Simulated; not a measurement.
Write a Python script for the DFT code, driven from Python that makes energies of removing a hydrogen of CH6BNO, SMILES BC(N)O. Level of theory (for the species named): Hartree-Fock, aug-cc-pVDZ basis, multiplicity 1.

```xyz
10

B    -0.7427    1.0216   -0.2979
C     0.1703   -0.1972   -0.1521
N    -0.0273   -0.7717    1.1644
O     1.5797    0.2287   -0.3152
H    -1.6148    1.0715   -1.1722
H    -0.6818    2.0082    0.4148
H    -0.0650   -0.9540   -0.9182
H     0.7273   -1.5421    1.2695
H    -0.9414   -1.1908    1.2752
H     1.6788    0.2746   -1.2651
```

Script `ch6bno.py`:
```python
"""X-H bond energies of CH6BNO without relaxation."""

import dft as az


def energy_of(molecule, charge=0, unpaired=0):
    calc = molecule.calculation().basis(gaussian="aug-cc-pVDZ").functional("HF")
    if charge:
        calc = calc.charge(charge)
    if unpaired:
        calc = calc.spin("collinear", total=unpaired)
    report = calc.run().report
    if report["published_state_doubts"]:
        print("  doubts:", report["published_state_doubts"])
    return report["free_energy_ev"]

def without(molecule, index):
    rest = az.Crystal.molecule()
    for i, site in enumerate(molecule.cartesian_sites):
        if i != index:
            rest = rest.atom(site.symbol, site.position_ang)
    return rest

geometry_ang = [
    ("B", [-0.7427, 1.0216, -0.2979]),
    ("C", [0.1703, -0.1972, -0.1521]),
    ("N", [-0.0273, -0.7717, 1.1644]),
    ("O", [1.5797, 0.2287, -0.3152]),
    ("H", [-1.6148, 1.0715, -1.1722]),
    ("H", [-0.6818, 2.0082, 0.4148]),
    ("H", [-0.065, -0.954, -0.9182]),
    ("H", [0.7273, -1.5421, 1.2695]),
    ("H", [-0.9414, -1.1908, 1.2752]),
    ("H", [1.6788, 0.2746, -1.2651]),
]
system = az.Crystal.molecule()
for symbol, xyz in geometry_ang:
    system = system.atom(symbol, xyz)

whole = energy_of(system, 0)
hydrogen = energy_of(az.Crystal.molecule().atom("H", (0, 0, 0)), 0, 1)
print(f"E(molecule) = {whole:.5f} eV, E(H) = {hydrogen:.5f} eV")
for index in [5, 6, 8]:
    radical = energy_of(without(system, index), 0, 1)
    print(f"H{index}: homolysis {23.060548 * (radical + hydrogen - whole):.1f} kcal/mol")
    anion = energy_of(without(system, index), -1)
    print(f"H{index}: loss of a proton {23.060548 * (anion - whole):.1f} kcal/mol")
```

```console
$ python ch6bno.py
E(molecule) = -5315.06328 eV, E(H) = -13.58758 eV
H5: homolysis 87.5 kcal/mol
H5: loss of a proton 432.7 kcal/mol
H6: homolysis 75.6 kcal/mol
H6: loss of a proton 429.8 kcal/mol
H8: homolysis 73.5 kcal/mol
H8: loss of a proton 400.1 kcal/mol
```

The settings weren't tested for convergence. The geometry is a force-field or estimated start, not a minimum of this method, and the basis set is short of its limit. All parts are taken at fixed geometry, without zero-point energy. Hartree-Fock leaves correlation out, so bond, atomisation and ionisation energies come out well too low. Wall time of the script: 23 s on 1 thread of Arm Neoverse V1 (shared host), peak memory 0.45 GiB.
